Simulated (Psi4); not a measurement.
**C2H7NSi (SMILES C=N[SiH2]C): a chain of runs**

Aim: a series of 15 runs (wB97X-D/def2-SVP, U-wB97X-D/def2-SVP) of C2H7NSi and its partners. 

The results are computed with Psi4 1.11.

### 1 The system as given

The species is C2H7NSi (11 atoms), meant as a singlet with charge 0. As SMILES, `C=N[SiH2]C`. Geometry: relaxed at PBE0-D4/def2-TZVP. This is one conformer, not always the lowest.

Bond lengths: C1–N2 1.257 Å, N2–Si3 1.747 Å, Si3–C4 1.862 Å, C1–H5 1.097 Å, C1–H6 1.103 Å, Si3–H7 1.497 Å, Si3–H8 1.486 Å, C4–H9 1.092 Å, C4–H10 1.093 Å, C4–H11 1.092 Å. Some angles: C1–N2–Si3 124.0°, N2–Si3–C4 108.8°, N2–C1–H5 120.4°, N2–C1–H6 124.2°, N2–Si3–H7 110.9°, N2–Si3–H8 106.9°, C4–Si3–H7 110.6°, C4–Si3–H8 110.8°, Si3–C4–H9 110.4°, Si3–C4–H10 110.6°.

### 2 A single-point energy at wB97X-D/def2-SVP (density fitting) (run 1)

The input, calc.in:

```
memory 1600 MB

molecule m {
  C     -0.763200     2.027200     0.389900
  N     -0.749500     1.001600    -0.336400
  Si    -0.379200    -0.602800     0.247400
  C      1.068600    -1.271000    -0.713200
  H     -0.997700     3.009000    -0.039500
  H     -0.550300     2.023600     1.471900
  H     -0.075100    -0.581600     1.713400
  H     -1.590400    -1.434700     0.023400
  H      0.849500    -1.270200    -1.783000
  H      1.292800    -2.296000    -0.407900
  H      1.959900    -0.662200    -0.545500
  symmetry c1
}

set {
  basis def2-SVP
}

E = energy("wb97x-d")
```

Launch:

```
$ psi4 calc.in calc.out -n 1
```

calc.out, shortened:

```text
[...]
  Running in c1 symmetry.
[...]
  Nuclear repulsion =  159.522872038719697
[...]
  Multiplicity = 1
[...]
  Nalpha       = 20
  Nbeta        = 20
[...]
    Number of basis functions: 95
[...]
   @DF-RKS iter   1:  -424.21302716890841   -5.84634e-01   6.74958e-03 ADIIS/DIIS
[...]
   @DF-RKS iter   8:  -424.42369528362048   -9.59680e-08   8.50868e-07 DIIS
[...]
    Orbital Energies [Eh]
    ---------------------
    Doubly Occupied:
       1A    -66.262518     2A    -14.428121     3A    -10.355620
       4A    -10.282563     5A     -5.395785     6A     -3.744538
       7A     -3.743093     8A     -3.742600     9A     -0.990674
      10A     -0.794755    11A     -0.704728    12A     -0.613973
      13A     -0.546492    14A     -0.516683    15A     -0.497371
      16A     -0.474929    17A     -0.446848    18A     -0.408130
      19A     -0.390784    20A     -0.325284
[...]
  @DF-RKS Final Energy:  -424.42369528362048
   => Energetics <=
    Nuclear Repulsion Energy =            159.5228720387196972
    One-Electron Energy =                -898.7868579294590745
    Two-Electron Energy =                 343.8527210877430207
    DFT Exchange-Correlation Energy =     -29.0089477382342942
    Empirical Dispersion Energy =          -0.0034827423898738
    VV10 Nonlocal Energy =                  0.0000000000000000
    Total Energy =                       -424.4236952836204750
[...]
 Multipole Moments:
 ------------------------------------------------------------------------------------
     Multipole            Electronic (a.u.)      Nuclear  (a.u.)        Total (a.u.)
 ------------------------------------------------------------------------------------
 L = 1.  Multiply by 2.5417464519 to convert [e a0] to [Debye]
 Dipole X            :         -2.0290166            2.3177963            0.2887796
 Dipole Y            :          1.7554283           -1.6041528            0.1512755
 Dipole Z            :         -0.1891610            0.5231734            0.3340124
 Magnitude           :                                                    0.4667357
[...]
```

Run time: 12 s. Hardware: 1 thread of AMD EPYC 7R43 (Zen 3), shared host; peak memory 0.82 GiB.

### 3 The distorted shape: a single-point energy at wB97X-D/def2-SVP (density fitting) (run 2)

The input, c2h7nsi.dat:

```
memory 1600 mb

molecule mol {
  C     -1.18962795     4.00339802     0.78433461
  N     -1.16373870     2.06529491    -0.58817348
  Si    -0.46397312    -0.96658168     0.51504863
  C      2.27197237    -2.22929668    -1.30022228
  H     -1.63276873     5.85873113    -0.02711379
  H     -0.78730526     3.99659501     2.82901827
  H      0.11069260    -0.92651949     3.28538713
  H     -2.75280940    -2.53864485     0.09174998
  H      1.85793337    -2.22778490    -3.32185129
  H      2.69564896    -4.16626596    -0.72328889
  H      3.70367423    -1.25137664    -1.03084560
  units bohr
  symmetry c1
}

set basis def2-SVP

energy_value, wavefunction = energy("wb97x-d", return_wfn=True)
```

Launch:

```
$ psi4 c2h7nsi.dat c2h7nsi.out -n 1
```

c2h7nsi.out, shortened:

```text
[...]
  Running in c1 symmetry.
[...]
  Nuclear repulsion =  160.264270008271893
[...]
  Multiplicity = 1
[...]
  Nalpha       = 20
  Nbeta        = 20
[...]
    Number of basis functions: 95
[...]
   @DF-RKS iter   1:  -424.17299347793823   -5.03058e-01   7.00986e-03 DIIS/ADIIS
[...]
   @DF-RKS iter   8:  -424.39781139765910   -7.89453e-08   8.96676e-07 DIIS
[...]
    Orbital Energies [Eh]
    ---------------------
    Doubly Occupied:
       1A    -66.261911     2A    -14.428150     3A    -10.355628
       4A    -10.266343     5A     -5.395272     6A     -3.744035
       7A     -3.742585     8A     -3.742055     9A     -0.990724
      10A     -0.810426    11A     -0.705868    12A     -0.615406
      13A     -0.548264    14A     -0.519571    15A     -0.511012
      16A     -0.474365    17A     -0.450173    18A     -0.408092
      19A     -0.391108    20A     -0.325310
[...]
  @DF-RKS Final Energy:  -424.39781139765910
   => Energetics <=
    Nuclear Repulsion Energy =            160.2642700082718932
    One-Electron Energy =                -900.1423603064205281
    Two-Electron Energy =                 344.5428768705050402
    DFT Exchange-Correlation Energy =     -29.0591577525489342
    Empirical Dispersion Energy =          -0.0034402174665719
    VV10 Nonlocal Energy =                  0.0000000000000000
    Total Energy =                       -424.3978113976590976
[...]
 Multipole Moments:
 ------------------------------------------------------------------------------------
     Multipole            Electronic (a.u.)      Nuclear  (a.u.)        Total (a.u.)
 ------------------------------------------------------------------------------------
 L = 1.  Multiply by 2.5417464519 to convert [e a0] to [Debye]
 Dipole X            :         -1.9024542            2.2046189            0.3021648
 Dipole Y            :          1.8372031           -1.6814583            0.1557448
 Dipole Z            :         -0.1680451            0.5018784            0.3338333
 Magnitude           :                                                    0.4764501
[...]
```

It took 13 s on 1 thread of AMD EPYC 7R43 (Zen 3), shared host; peak memory 0.82 GiB.

Runs 3 to 13 aren't shown in full; the table further down has their settings and results.

### 4 C2H6NSi: the energy at U-wB97X-D/def2-SVP (density fitting) (run 14)

The input, c2h6nsi.sdf:

```

     RDKit          3D

 10  9  0  0  0  0  0  0  0  0999 V2000
   -0.7632    2.0272    0.3899 C   0  0  0  0  0  3  0  0  0  0  0  0
   -0.7495    1.0016   -0.3364 N   0  0  0  0  0  2  0  0  0  0  0  0
   -0.3792   -0.6028    0.2474 Si  0  0  0  0  0  4  0  0  0  0  0  0
    1.0686   -1.2710   -0.7132 C   0  0  0  0  0  3  0  0  0  0  0  0
   -0.9977    3.0090   -0.0395 H   0  0  0  0  0  0  0  0  0  0  0  0
   -0.5503    2.0236    1.4719 H   0  0  0  0  0  0  0  0  0  0  0  0
   -0.0751   -0.5816    1.7134 H   0  0  0  0  0  0  0  0  0  0  0  0
   -1.5904   -1.4347    0.0234 H   0  0  0  0  0  0  0  0  0  0  0  0
    0.8495   -1.2702   -1.7830 H   0  0  0  0  0  0  0  0  0  0  0  0
    1.2928   -2.2960   -0.4079 H   0  0  0  0  0  0  0  0  0  0  0  0
  2  1  1  0
  3  2  1  0
  4  3  1  0
  5  1  1  0
  6  1  1  0
  7  3  1  0
  8  3  1  0
  9  4  1  0
 10  4  1  0
M  RAD  3   1   2   2   2   4   2
M  END
$$$$
```

The input, job.py:

```python
import psi4
from rdkit import Chem

psi4.set_memory('1600 MB')
psi4.set_num_threads(1)
psi4.set_output_file('psi4.out', False)

rd = Chem.SDMolSupplier('c2h6nsi.sdf', removeHs=False, sanitize=False)[0]
xyz = rd.GetConformer().GetPositions()
atoms = '\n'.join(f'{a.GetSymbol()} {x:.4f} {y:.4f} {z:.4f}' for a, (x, y, z) in zip(rd.GetAtoms(), xyz))
molecule = psi4.geometry('0 2\n' + atoms + '\nsymmetry c1')

psi4.set_options({
    'reference': 'uks',
})

E = psi4.energy('wb97x-d/def2-SVP')
print(f'wb97x-d/def2-SVP energy: {E:.10f} Eh')
```

Launch:

```
$ python job.py
```

psi4.out, shortened:

```text
[...]
  Running in c1 symmetry.
[...]
  Nuclear repulsion =  150.495504039467846
[...]
  Multiplicity = 2
[...]
  Nalpha       = 20
  Nbeta        = 19
[...]
    Number of basis functions: 90
[...]
   @DF-UKS iter   1:  -423.55424823615181   -6.92532e-01   6.41073e-03 ADIIS/DIIS
[...]
   @DF-UKS iter   9:  -423.73793903028712   -1.51975e-07   9.38196e-07 DIIS
[...]
   @S^2 Observed:                7.537711017E-01
[...]
    Orbital Energies [Eh]
    ---------------------
    Alpha Occupied:
       1A    -66.268717     2A    -14.429449     3A    -10.356721
       4A    -10.314904     5A     -5.401811     6A     -3.750500
       7A     -3.749090     8A     -3.748755     9A     -0.991909
      10A     -0.791052    11A     -0.705393    12A     -0.616057
      13A     -0.547842    14A     -0.523670    15A     -0.485230
      16A     -0.468093    17A     -0.419750    18A     -0.407647
      19A     -0.343068    20A     -0.326406
    Alpha Virtual:
      21A      0.045721    22A      0.122685    23A      0.144198
      24A      0.172282    25A      0.177832    26A      0.188501
[...]
  @DF-UKS Final Energy:  -423.73793903028712
   => Energetics <=
    Nuclear Repulsion Energy =            150.4955040394678463
    One-Electron Energy =                -879.9933034201635564
    Two-Electron Energy =                 334.5207621278763099
    DFT Exchange-Correlation Energy =     -28.7579197248248519
    Empirical Dispersion Energy =          -0.0029820526429144
    VV10 Nonlocal Energy =                  0.0000000000000000
    Total Energy =                       -423.7379390302871229
[...]
 Multipole Moments:
 ------------------------------------------------------------------------------------
     Multipole            Electronic (a.u.)      Nuclear  (a.u.)        Total (a.u.)
 ------------------------------------------------------------------------------------
 L = 1.  Multiply by 2.5417464519 to convert [e a0] to [Debye]
 Dipole X            :         -0.4257249            0.4407546            0.0150298
 Dipole Y            :          0.9953440           -0.9767180            0.0186261
 Dipole Z            :         -0.6603249            0.9769973            0.3166724
 Magnitude           :                                                    0.3175755
[...]
```

Standard output:

```text
wb97x-d/def2-SVP energy: -423.7379390303 Eh
```

Run time: 18 s. Hardware: 1 thread of AMD EPYC 7R43 (Zen 3), shared host; peak memory 0.77 GiB.

(Part 1 of 2 ends here.)
